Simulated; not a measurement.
# B3O7: one candidate of a structure search, part 2 of 3

The task: take a trial cell of B3O7 to zero force and stress.

DFT PBE, scalar-relativistic, plane waves, PAW. Earlier steps stand in the parts before.

### Step 4. A loose first relaxation

The input, input.yaml:

```yaml
crystal:
  lattice:
    - [4.12699601, 0.0, 0.0]
    - [-2.06349801, 3.57408339, 0.0]
    - [0.0, 0.0, 6.5057239]
  atoms:
    - { symbol: B, position: [0.66666667, 0.33333333, 0.7249647] }
    - { symbol: B, position: [0.66666667, 0.33333333, 0.2750353] }
    - { symbol: B, position: [0.0, 0.0, 0.0] }
    - { symbol: O, position: [0.66666667, 0.33333333, 0.5] }
    - { symbol: O, position: [0.33333333, 0.16666667, 0.86248235] }
    - { symbol: O, position: [0.83333333, 0.16666667, 0.86248235] }
    - { symbol: O, position: [0.83333333, 0.66666667, 0.86248235] }
    - { symbol: O, position: [0.33333333, 0.16666667, 0.13751765] }
    - { symbol: O, position: [0.83333333, 0.16666667, 0.13751765] }
    - { symbol: O, position: [0.83333333, 0.66666667, 0.13751765] }
basis:
  ecutwfc: 420
kpoints:
  mp_grid: { grid: [6, 6, 4] }
hamiltonian:
  xc: pbe
scf:
  occupations: { method: gaussian, width: 0.1 }
  lower_state_search: "off"
output:
  forces: true
  stress: true
  eigenvalues: true
relax:
  adjacent_minimum: "off"
  f_tol: 0.04
  max_steps: 70
  cell: { stress_tol: 0.4 }
```

Started as:

```
dft run input.yaml --threads 1 --pin off --max-ram 2560MiB --backend cpu --events-out ev --progress --plain --runs-dir out
```

Standard output:

```text
Warning: RAYON_NUM_THREADS=1 ignored (pool sized by the plan → 1); use --threads N
Engine: dft, x86_64-unknown-linux-gnu
Pseudopotentials: kind: paw
Pseudopotential: B, paw, valence charge 3, recommended cutoff 420 eV (normal), B.paw
Pseudopotential: O, paw, valence charge 6, recommended cutoff 420 eV (normal), O.paw
Functional definition: PBE
  parameter kappa = 0.804
  parameter beta = 0.06672455060314922
  exchange = pbe_x(kappa = kappa, mu = beta*pi^2/3)
  correlation = pbe_c(beta = beta)
Crystal: 10 atoms, lattice volume = 95.961 Å³
Basis set: ecut = 420 eV, 1833 PW (Γ), exchange–correlation on 60×60×90 points (8 copies of the dense FFT grid, shifted against one another)
Bands: 36, of which v1, the nominal top of the filled ones, is band 26 counted from 1 (25 counted from 0)
Symmetry: 12 space group operations
Space group: P-6m2 (ITA 187), of the structure as read, at distance tolerance 4.6e-5 Å
k-points: 21 of 144 (time reversal used)
Non-local potential: B, projectors of the file, l = 0: 2, l = 1: 2, l = 2: 1
Non-local potential: O, projectors of the file, l = 0: 2, l = 1: 2, l = 2: 1
PAW form: soft (Blöchl's): semilocal exchange-correlation on the pseudo side does not see the compensation charge
PAW one-centre angular grid: B, 110 points (default); XC on 64 Gauss nodes
PAW one-centre angular grid: O, 110 points (default); XC on 64 Gauss nodes
Initial density: superposition of atomic densities (neutral atoms: chi_scale 0, normalization atom), corrected by the library's trained network
Initial wavefunctions: pseudopotential atomic-orbital guess
Functional: x = pbe(κ = 0.804, μ = 0.2195149727645171), c = pbe(β = 0.06672455060314922)
SCF iter   1: F=—  HF=-4424.957511 eV  |F-HF|=—  |Δ(HF+E_count)|=         —  Δρ=2.06e-2  dr2=3.42e-1  ethr=1.77e-3  ⟨swp⟩=6.0  Hψ=3128  notcnv=0  defer=22
preconditioner: auto → LDOS  [metal: Δε(μ)=0.067 eV  Ē_g=16.345 eV  σ=0.100 eV  W_gap=0.34  n_scr=22 (ndim 8)  ℏωp=27.1 eV  f_vac=0.221  D(μ)=2.77/eV (n_scr^D=22)  β→1.0]
SCF iter   2: F=—  HF=-4424.894010 eV  |F-HF|=—  |Δ(HF+E_count)|=   6.35e-2  Δρ=9.05e-3  dr2=7.04e-2  ethr=6.71e-4  ⟨swp⟩=3.0  Hψ=1467  notcnv=0  defer=77
SCF iter   3: F=—  HF=-4424.875740 eV  |F-HF|=—  |Δ(HF+E_count)|=   1.83e-2  Δρ=2.66e-3  dr2=5.04e-3  ethr=1.38e-4  ⟨swp⟩=2.3  Hψ=1268  notcnv=0  defer=77
SCF iter   4: F=—  HF=-4424.874507 eV  |F-HF|=—  |Δ(HF+E_count)|=   1.23e-3  Δρ=4.33e-4  dr2=6.79e-5  ethr=9.89e-6  ⟨swp⟩=2.0  Hψ=1087  notcnv=0  defer=77
SCF iter   5: F=—  HF=-4424.873874 eV  |F-HF|=—  |Δ(HF+E_count)|=   6.33e-4  Δρ=8.79e-5  dr2=2.64e-6  ethr=1.33e-7  ⟨swp⟩=2.0  Hψ=1155  notcnv=0  defer=77
SCF iter   6: F=—  HF=-4424.873878 eV  |F-HF|=—  |Δ(HF+E_count)|=   3.75e-6  Δρ=1.86e-5  dr2=1.16e-7  ethr=5.18e-9  ⟨swp⟩=2.0  Hψ=1220  notcnv=0  defer=77
SCF iter   7: F=-4424.873878 eV  HF=-4424.873878 eV  |F-HF|=1.77e-9  |Δ(HF+E_count)|=   1.51e-7  Δρ=3.77e-6  dr2=6.52e-9  ethr=1.96e-10  ⟨swp⟩=10.8  Hψ=3466  notcnv=0
SCF 1 converged in 7 iterations: F = -4424.873878 eV  dr2 = 6.52e-9
relax step   1: F+E_penalty+E_count = -4424.87387827 eV  Δ(F+E_penalty+E_count) = +0.000e0 eV  max|allowed force component| = 5.088e0 eV/Å  Δτ_max = 0.0000 Å  P = +29.189 GPa  Ω = 95.961 Å³  (7 SCF iters, dr2 threshold 1.00e-7 eV, accepted)
Crystal: 10 atoms, lattice volume = 102.242 Å³
Basis set: ecut = 420 eV, 1983 PW (Γ), exchange–correlation on 60×60×90 points (8 copies of the dense FFT grid, shifted against one another)
Initial density: handed on by an earlier stage of this run
Initial wavefunctions: those handed on with the density
iter 1 solved again at ethr=6.99e-4 eV; its pass at ethr=3.10e-3 eV (dr2=3.56e-1 eV) is discarded
SCF iter   1: F=—  HF=-4428.233472 eV  |F-HF|=—  |Δ(HF+E_count)|=         —  Δρ=2.62e-2  dr2=3.56e-1  ethr=6.99e-4  ⟨swp⟩=2.2  Hψ=4230  notcnv=0
preconditioner: auto → LDOS  [metal: Δε(μ)=0.052 eV  Ē_g=16.024 eV  σ=0.100 eV  W_gap=0.27  n_scr=22 (ndim 8)  ℏωp=26.2 eV  f_vac=0.248  D(μ)=2.53/eV (n_scr^D=22)  β→1.0]
SCF iter   2: F=—  HF=-4428.161483 eV  |F-HF|=—  |Δ(HF+E_count)|=   7.20e-2  Δρ=1.35e-2  dr2=1.34e-1  ethr=6.97e-4  ⟨swp⟩=3.8  Hψ=1707  notcnv=0
SCF iter   3: F=—  HF=-4428.116823 eV  |F-HF|=—  |Δ(HF+E_count)|=   4.47e-2  Δρ=2.08e-3  dr2=3.41e-3  ethr=2.64e-4  ⟨swp⟩=3.0  Hψ=1491  notcnv=0  defer=35
SCF iter   4: F=—  HF=-4428.115976 eV  |F-HF|=—  |Δ(HF+E_count)|=   8.47e-4  Δρ=4.01e-4  dr2=7.87e-5  ethr=6.69e-6  ⟨swp⟩=2.0  Hψ=1131  notcnv=0  defer=35
SCF iter   5: F=—  HF=-4428.115690 eV  |F-HF|=—  |Δ(HF+E_count)|=   2.86e-4  Δρ=7.55e-5  dr2=5.50e-6  ethr=1.54e-7  ⟨swp⟩=2.2  Hψ=1180  notcnv=0  defer=35
SCF iter   6: F=-4428.115690 eV  HF=-4428.115690 eV  |F-HF|=2.02e-7  |Δ(HF+E_count)|=   2.21e-7  Δρ=2.54e-5  dr2=4.17e-7  ethr=1.96e-9  ⟨swp⟩=10.5  Hψ=4007  notcnv=0
SCF 2 converged in 6 iterations: F = -4428.115690 eV  dr2 = 4.17e-7
relax step   2: F+E_penalty+E_count = -4428.11568998 eV  Δ(F+E_penalty+E_count) = -3.242e0 eV  max|allowed force component| = 2.693e0 eV/Å  Δτ_max = 0.0682 Å  P = +11.097 GPa  Ω = 102.242 Å³  energy of the carried Pulay correction = -3.277e-2 eV  (6 SCF iters, dr2 threshold 1.00e-6 eV, accepted)
Crystal: 10 atoms, lattice volume = 106.178 Å³
Basis set: ecut = 420 eV, 2055 PW (Γ), exchange–correlation on 60×60×90 points (8 copies of the dense FFT grid, shifted against one another)
iter 1 solved again at ethr=6.89e-4 eV; its pass at ethr=3.10e-3 eV (dr2=3.52e-1 eV) is discarded
SCF iter   1: F=—  HF=-4429.875347 eV  |F-HF|=—  |Δ(HF+E_count)|=         —  Δρ=3.01e-2  dr2=3.51e-1  ethr=6.89e-4  ⟨swp⟩=2.0  Hψ=4284  notcnv=0
preconditioner: auto → LDOS  [metal: Δε(μ)=0.069 eV  Ē_g=16.071 eV  σ=0.100 eV  W_gap=0.34  n_scr=22 (ndim 8)  ℏωp=25.7 eV  f_vac=0.253  D(μ)=2.61/eV (n_scr^D=22)  β→1.0]
SCF iter   2: F=—  HF=-4429.823690 eV  |F-HF|=—  |Δ(HF+E_count)|=   5.17e-2  Δρ=1.61e-2  dr2=1.77e-1  ethr=6.88e-4  ⟨swp⟩=3.4  Hψ=1800  notcnv=0  defer=6
SCF iter   3: F=—  HF=-4429.760944 eV  |F-HF|=—  |Δ(HF+E_count)|=   6.27e-2  Δρ=1.83e-3  dr2=2.71e-3  ethr=3.48e-4  ⟨swp⟩=3.0  Hψ=1485  notcnv=0  defer=35
SCF iter   4: F=—  HF=-4429.760255 eV  |F-HF|=—  |Δ(HF+E_count)|=   6.88e-4  Δρ=3.55e-4  dr2=7.08e-5  ethr=5.31e-6  ⟨swp⟩=2.0  Hψ=1149  notcnv=0  defer=35
SCF iter   5: F=—  HF=-4429.760087 eV  |F-HF|=—  |Δ(HF+E_count)|=   1.69e-4  Δρ=8.80e-5  dr2=5.84e-6  ethr=1.39e-7  ⟨swp⟩=2.0  Hψ=1186  notcnv=0  defer=36
SCF iter   6: F=-4429.760087 eV  HF=-4429.760087 eV  |F-HF|=4.73e-8  |Δ(HF+E_count)|=   1.71e-7  Δρ=1.87e-5  dr2=2.33e-7  ethr=1.96e-9  ⟨swp⟩=11.0  Hψ=4219  notcnv=0
SCF 3 converged in 6 iterations: F = -4429.760087 eV  dr2 = 2.33e-7
relax step   3: F+E_penalty+E_count = -4429.76008699 eV  Δ(F+E_penalty+E_count) = -1.644e0 eV  max|allowed force component| = 2.226e0 eV/Å  Δτ_max = 0.0702 Å  P = +1.797 GPa  Ω = 106.178 Å³  energy of the carried Pulay correction = -5.227e-2 eV  (6 SCF iters, dr2 threshold 1.00e-6 eV, accepted)
[... from here on, the SCF cycles and remarks between the steps are left out ...]
relax step   4: F+E_penalty+E_count = -4430.26668249 eV  Δ(F+E_penalty+E_count) = -5.066e-1 eV  max|allowed force component| = 3.908e-1 eV/Å  Δτ_max = 0.1428 Å  P = -0.833 GPa  Ω = 106.248 Å³  energy of the carried Pulay correction = -5.261e-2 eV  (6 SCF iters, dr2 threshold 1.00e-6 eV, accepted)
relax step   5: F+E_penalty+E_count = -4430.29079027 eV  Δ(F+E_penalty+E_count) = -2.411e-2 eV  max|allowed force component| = 1.740e-1 eV/Å  Δτ_max = 0.0167 Å  P = +0.953 GPa  Ω = 105.494 Å³  energy of the carried Pulay correction = -4.894e-2 eV  (5 SCF iters, dr2 threshold 1.00e-6 eV, accepted)
relax step   6: F+E_penalty+E_count = -4430.29580390 eV  Δ(F+E_penalty+E_count) = -5.014e-3 eV  max|allowed force component| = 4.808e-2 eV/Å  Δτ_max = 0.0084 Å  P = +0.041 GPa  Ω = 105.804 Å³  energy of the carried Pulay correction = -5.045e-2 eV  (4 SCF iters, dr2 threshold 1.00e-6 eV, accepted)
relax step   7: F+E_penalty+E_count = -4430.29604608 eV  Δ(F+E_penalty+E_count) = -2.422e-4 eV  max|allowed force component| = 1.595e-2 eV/Å  Δτ_max = 0.0015 Å  P = +0.001 GPa  Ω = 105.808 Å³  energy of the carried Pulay correction = -5.047e-2 eV  (5 SCF iters, dr2 threshold 1.44e-7 eV, accepted)
relax step   8: F+E_penalty+E_count = -4430.70216163 eV  Δ(F+E_penalty+E_count) = -4.061e-1 eV  max|allowed force component| = 4.426e-2 eV/Å  Δτ_max = 0.0000 Å  P = +4.473 GPa  Ω = 105.808 Å³  stress off target by 6.68e0 GPa  SCF on the basis re-selected at this cell (its energy is not comparable with the rows above)  (6 SCF iters)
relax step   9: F+E_penalty+E_count = -4430.79684260 eV  Δ(F+E_penalty+E_count) = -9.468e-2 eV  max|allowed force component| = 1.773e-1 eV/Å  Δτ_max = 0.0172 Å  P = +0.463 GPa  Ω = 108.605 Å³  energy of the carried Pulay correction = -1.827e-2 eV  (6 SCF iters, dr2 threshold 1.00e-6 eV, accepted)
relax step  10: F+E_penalty+E_count = -4430.85633253 eV  Δ(F+E_penalty+E_count) = -5.949e-2 eV  max|allowed force component| = 2.930e-1 eV/Å  Δτ_max = 0.0310 Å  P = -1.022 GPa  Ω = 110.347 Å³  energy of the carried Pulay correction = -3.251e-2 eV  (6 SCF iters, dr2 threshold 1.00e-6 eV, accepted)
relax step  11: F+E_penalty+E_count = -4429.70144766 eV  Δ(F+E_penalty+E_count) = +1.155e0 eV  max|allowed force component| = 2.909e0 eV/Å  Δτ_max = 0.0967 Å  P = +2.743 GPa  Ω = 112.849 Å³  energy of the carried Pulay correction = -5.766e-2 eV  (7 SCF iters, dr2 threshold 1.00e-6 eV, rejected (line search))
relax step  12: F+E_penalty+E_count = -4430.87628643 eV  Δ(F+E_penalty+E_count) = -1.995e-2 eV  max|allowed force component| = 2.975e-1 eV/Å  Δτ_max = 0.0337 Å  P = +0.887 GPa  Ω = 109.958 Å³  energy of the carried Pulay correction = -3.061e-2 eV  (8 SCF iters, accepted)
relax step  13: F+E_penalty+E_count = -4430.88469021 eV  Δ(F+E_penalty+E_count) = -8.404e-3 eV  max|allowed force component| = 1.247e-1 eV/Å  Δτ_max = 0.0131 Å  P = -0.097 GPa  Ω = 110.305 Å³  energy of the carried Pulay correction = -3.244e-2 eV  (5 SCF iters, dr2 threshold 1.00e-6 eV, accepted)
relax step  14: F+E_penalty+E_count = -4430.88579866 eV  Δ(F+E_penalty+E_count) = -1.108e-3 eV  max|allowed force component| = 2.520e-2 eV/Å  Δτ_max = 0.0080 Å  P = -0.036 GPa  Ω = 110.468 Å³  energy of the carried Pulay correction = -3.369e-2 eV  (5 SCF iters, dr2 threshold 1.00e-6 eV, accepted)
relax step  15: F+E_penalty+E_count = -4430.94534698 eV  Δ(F+E_penalty+E_count) = -5.955e-2 eV  max|allowed force component| = 2.448e-2 eV/Å  Δτ_max = 0.0000 Å  P = +0.456 GPa  Ω = 110.468 Å³  stress off target by 7.94e-1 GPa  SCF on the basis re-selected at this cell (its energy is not comparable with the rows above)  (5 SCF iters)
relax step  16: F+E_penalty+E_count = -4430.94354780 eV  Δ(F+E_penalty+E_count) = +1.799e-3 eV  max|allowed force component| = 1.187e-2 eV/Å  Δτ_max = 0.0028 Å  P = -0.112 GPa  Ω = 110.898 Å³  energy of the carried Pulay correction = -2.950e-3 eV  (4 SCF iters, dr2 threshold 1.00e-6 eV, accepted)
iter 1 solved again at ethr=1.30e-7 eV; its pass at ethr=3.10e-3 eV (dr2=6.66e-5 eV) is discarded
SCF iter   1: F=—  HF=-4430.946456 eV  |F-HF|=—  |Δ(HF+E_count)|=         —  Δρ=9.77e-5  dr2=1.27e-6  ethr=1.30e-7  ⟨swp⟩=3.0  Hψ=5432  notcnv=0
preconditioner: auto → LDOS  [metal: Δε(μ)=0.066 eV  Ē_g=16.025 eV  σ=0.100 eV  W_gap=0.36  n_scr=22 (ndim 8)  ℏωp=25.2 eV  f_vac=0.269  D(μ)=3.50/eV (n_scr^D=22)  β→1.0]
SCF iter   2: F=—  HF=-4430.946671 eV  |F-HF|=—  |Δ(HF+E_count)|=   2.15e-4  Δρ=1.33e-5  dr2=1.18e-7  ethr=2.50e-9  ⟨swp⟩=3.0  Hψ=1596  notcnv=0
SCF iter   3: F=—  HF=-4430.946671 eV  |F-HF|=—  |Δ(HF+E_count)|=   4.15e-8  Δρ=4.07e-6  dr2=1.98e-8  ethr=2.32e-10  ⟨swp⟩=2.0  Hψ=1077  notcnv=0
SCF iter   4: F=-4430.946671 eV  HF=-4430.946671 eV  |F-HF|=3.59e-9  |Δ(HF+E_count)|=   1.52e-9  Δρ=1.64e-6  dr2=5.04e-9  ethr=1.25e-11  ⟨swp⟩=8.7  Hψ=3139  notcnv=0
SCF 17 converged in 4 iterations: F = -4430.946671 eV  dr2 = 5.04e-9
relax step  17: F+E_penalty+E_count = -4430.94667071 eV  Δ(F+E_penalty+E_count) = -3.123e-3 eV  max|allowed force component| = 1.207e-2 eV/Å  Δτ_max = 0.0000 Å  P = -0.094 GPa  Ω = 110.898 Å³  stress off target by 2.53e-1 GPa  SCF on the basis re-selected at this cell (its energy is not comparable with the rows above)  (4 SCF iters)
basis re-selected at this cell: Δ(F+E_penalty+E_count) = -3.123e-3 eV, ΔP = +0.018 GPa vs the last step (what re-selecting the basis moved, of the pressure what is left beyond the Pulay correction that the steps carried, after the strain that the cell walked since its last selection, with what the two solves' SCF thresholds leave and, on support functions, any second-order correction that the steps lacked; it is no measure of the basis error at this ecutwfc). This SCF's stress stands 2.53e-1 GPa from its target on what of the cell is left free (relax.cell.stress_tol is 4.00e-1 GPa) and its largest allowed force component is 1.21e-2 eV/Å (relax.f_tol is 4.00e-2 eV/Å): within both
SCF converged after 4 iterations
Free energy (F): -4430.946671 eV
Harris-Foulkes:  -4430.946671 eV  (|F-HF|=3.59e-9)
Internal energy: -4430.929148 eV  (E = F + TS)
E sigma→0 (E₀):  -4430.937909 eV
Entropy (-TS):   -0.017523 eV (-1.752 meV/atom)
Fermi energy:    2.754477 eV
--- Per-component energies (eV) ---
  E_band       = -327.193561
  E_kinetic    = 1362.889170
  E_local      = -4065.210206  (includes V_loc(G=0)·N_el)
  E_nonlocal   = 370.636655
  E_hartree    = 1511.874912
  E_xc         = -604.262348
  E_vxc        = -762.308791  (∫ρ·V_xc dr)
  E_paw        = -1341.363386  (= ΣΔE_a)
  E_vpaw       = -256.968727  (= ΣTr[D̂ρ^β])
  E_aug_tail   = 0.017289  (compensation charges beyond the density's cutoff)
  E_ewald      = -1665.511233
  E_smearing   = -0.017523  (= −TS)
  E_closure    = -0.000000  (closes the sum)
  Σ components = -4430.946671   (vs F -4430.946671, Δ=0.00e0)
--- Forces (eV/Å), atoms counted from 1 ---
  atom   1  B      0.00000000     0.00000000    -0.00002536
  atom   2  B      0.00000000     0.00000000     0.00002536
  atom   3  B     -0.00000000     0.00000000     0.00000000
  atom   4  O      0.00000000     0.00000000     0.00000000
  atom   5  O     -0.01044924    -0.00603287     0.00672508
  atom   6  O      0.01044924    -0.00603287     0.00672508
  atom   7  O     -0.00000000     0.01206574     0.00672508
  atom   8  O     -0.01044924    -0.00603287    -0.00672508
  atom   9  O      0.01044924    -0.00603287    -0.00672508
  atom  10  O     -0.00000000     0.01206574    -0.00672508
  max |Σ_I F_I| component: 4.05e-17 eV/Å
--- Stress (GPa, compression-positive) ---
       -0.252960       0.000000      -0.000000
        0.000000      -0.252960       0.000000
       -0.000000       0.000000       0.224421
  P = ⅓ Tr σ = -0.0938 GPa (-0.938 kbar)
--- Band table (eV; the first three rows and the last of 21) ---
  k-point 0: bands = ["-20.2192", "-17.9617", "-17.9617", "-17.2477", "-16.6611", "-14.5757", "-14.5757", "-9.4367", "-7.5775", "-6.4561", "-6.4561", "-5.0489", "-4.0264", "-2.7753", "-2.7753", "-2.2747", "-2.2747", "-0.4061", "-0.4061", "0.2425", "0.2425", "0.9176", "1.2320", "1.2320", "2.5684", "2.8651", "3.3879", "3.3879", "8.2552", "8.9158", "10.5312", "10.5312", "11.0663", "11.3502", "12.8134", "14.2172"]
  k-point 1: bands = ["-20.1538", "-17.9541", "-17.9541", "-17.7925", "-16.0617", "-14.6015", "-14.6015", "-9.8005", "-7.2134", "-6.3127", "-6.3127", "-5.6371", "-3.3626", "-2.7839", "-2.7839", "-2.5151", "-2.5151", "-0.3160", "-0.3160", "0.1372", "0.1372", "0.9209", "1.2546", "1.2546", "2.4478", "2.5645", "3.5949", "3.5949", "8.2827", "9.2900", "10.1296", "10.1296", "10.9854", "11.3429", "12.5407", "14.7154"]
  k-point 2: bands = ["-20.0785", "-18.1162", "-17.9464", "-17.9464", "-15.6818", "-14.6271", "-14.6271", "-10.1224", "-6.6754", "-6.2717", "-6.1541", "-6.1541", "-2.9362", "-2.9362", "-2.8385", "-2.6027", "-2.6027", "-0.1960", "-0.1960", "-0.0179", "-0.0179", "0.9233", "1.2696", "1.2696", "2.0053", "2.5603", "3.8178", "3.8178", "8.3060", "9.7598", "9.7598", "10.0188", "10.4871", "10.9550", "13.7125", "14.3636"]
  k-point 20: bands = ["-19.2414", "-19.1096", "-17.9865", "-17.9803", "-15.5619", "-15.1056", "-14.6618", "-8.6057", "-7.6150", "-5.6849", "-5.6657", "-5.0578", "-3.2048", "-3.1247", "-2.4813", "-2.4780", "-2.2498", "-1.4771", "-0.6989", "-0.6820", "-0.6447", "-0.0311", "0.4913", "1.2826", "1.5191", "2.7278", "3.2111", "3.8026", "9.6107", "11.0067", "11.4642", "12.1293", "12.4028", "12.6805", "13.0208", "13.9085"]
--- Relaxed structure (14 steps of the walk, 13 accepted, 3 SCFs on fresh bases) ---
  F+E_penalty+E_count = -4430.94667071 eV   max|allowed force component| = 1.207e-2 eV/Å   (the final SCF, on the basis selected at the relaxed cell)
  cell:  # Å, volume = 110.8975 Å³
    - [4.829220908916318, 3.3779436216878583e-9, 0.0]
    - [-2.414610457383544, 4.1822279859195355, 0.0]
    - [0.0, 0.0, 5.4908184775177835]
  atoms:
    - { symbol: B, position: [0.6666666666666666, 0.33333333333333326, 0.7530066070461006] }
    - { symbol: B, position: [0.6666666666666666, 0.33333333333333326, 0.2469933929538994] }
    - { symbol: B, position: [3.902885954528842e-18, -1.7344951059561287e-17, 1.7998586541373906e-19] }
    - { symbol: O, position: [0.6666666666666666, 0.33333333333333326, 0.5000000000000001] }
    - { symbol: O, position: [0.3318199633585679, 0.1659099816792839, 0.8416529908469844] }
    - { symbol: O, position: [0.834090018320716, 0.16590998167928386, 0.8416529908469844] }
    - { symbol: O, position: [0.834090018320716, 0.6681800366414321, 0.8416529908469844] }
    - { symbol: O, position: [0.3318199633585679, 0.1659099816792839, 0.15834700915301542] }
    - { symbol: O, position: [0.834090018320716, 0.16590998167928386, 0.15834700915301542] }
    - { symbol: O, position: [0.834090018320716, 0.6681800366414321, 0.15834700915301542] }
```

Wall time 1.8 min (1 thread of Intel Xeon Platinum 8259CL at 2.50GHz (Skylake/Cascade Lake), shared host); peak memory 0.43 GiB.

Step by step:

```
step  E - E(step 1) (eV/cell)  largest force component (eV/Å)  pressure (GPa)  volume (Å³)
   1                   0.0000                          5.0877           29.19        95.96
   2                  -3.2418                          2.6927           11.10       102.24
   3                  -4.8862                          2.2262            1.80       106.18
   4                  -5.3928                          0.3908           -0.83       106.25
   5                  -5.4169                          0.1740            0.95       105.49
   6                  -5.4219                          0.0481            0.04       105.80
   7                  -5.4222                          0.0159            0.00       105.81
   8                  -5.8283                          0.0443            4.47       105.81
   9                  -5.9230                          0.1773            0.46       108.61
  10                  -5.9825                          0.2930           -1.02       110.35
  11                  -4.8276                          2.9088            2.74       112.85
  12                  -6.0024                          0.2975            0.89       109.96
  13                  -6.0108                          0.1247           -0.10       110.30
  14                  -6.0119                          0.0252           -0.04       110.47
  15                  -6.0715                          0.0245            0.46       110.47
  16                  -6.0697                          0.0119           -0.11       110.90
  17                  -6.0728                          0.0121           -0.09       110.90
```

Step 1 is the start. Steps 8, 15, 17 each repeat the geometry before them on a plane-wave basis chosen anew, so the energy can jump there without any move. Step 11 was tried and not accepted.

|  | before | after | change |
| --- | --- | --- | --- |
| a (Å) | 4.127 | 4.829 | +17.0 % |
| b (Å) | 4.127 | 4.829 | +17.0 % |
| c (Å) | 6.506 | 5.491 | -15.6 % |
| volume (Å³/atom) | 9.60 | 11.09 | +15.6 % |
| shortest distance (Å) | 1.464 | 1.389 | -5.1 % |
| space group (0.01 Å) | P-6m2 | P-6m2 | same |

Forces and stress were held to the start's 12 operations: a distortion of lower symmetry was not tested.

(Continued in part 3 of 3.)
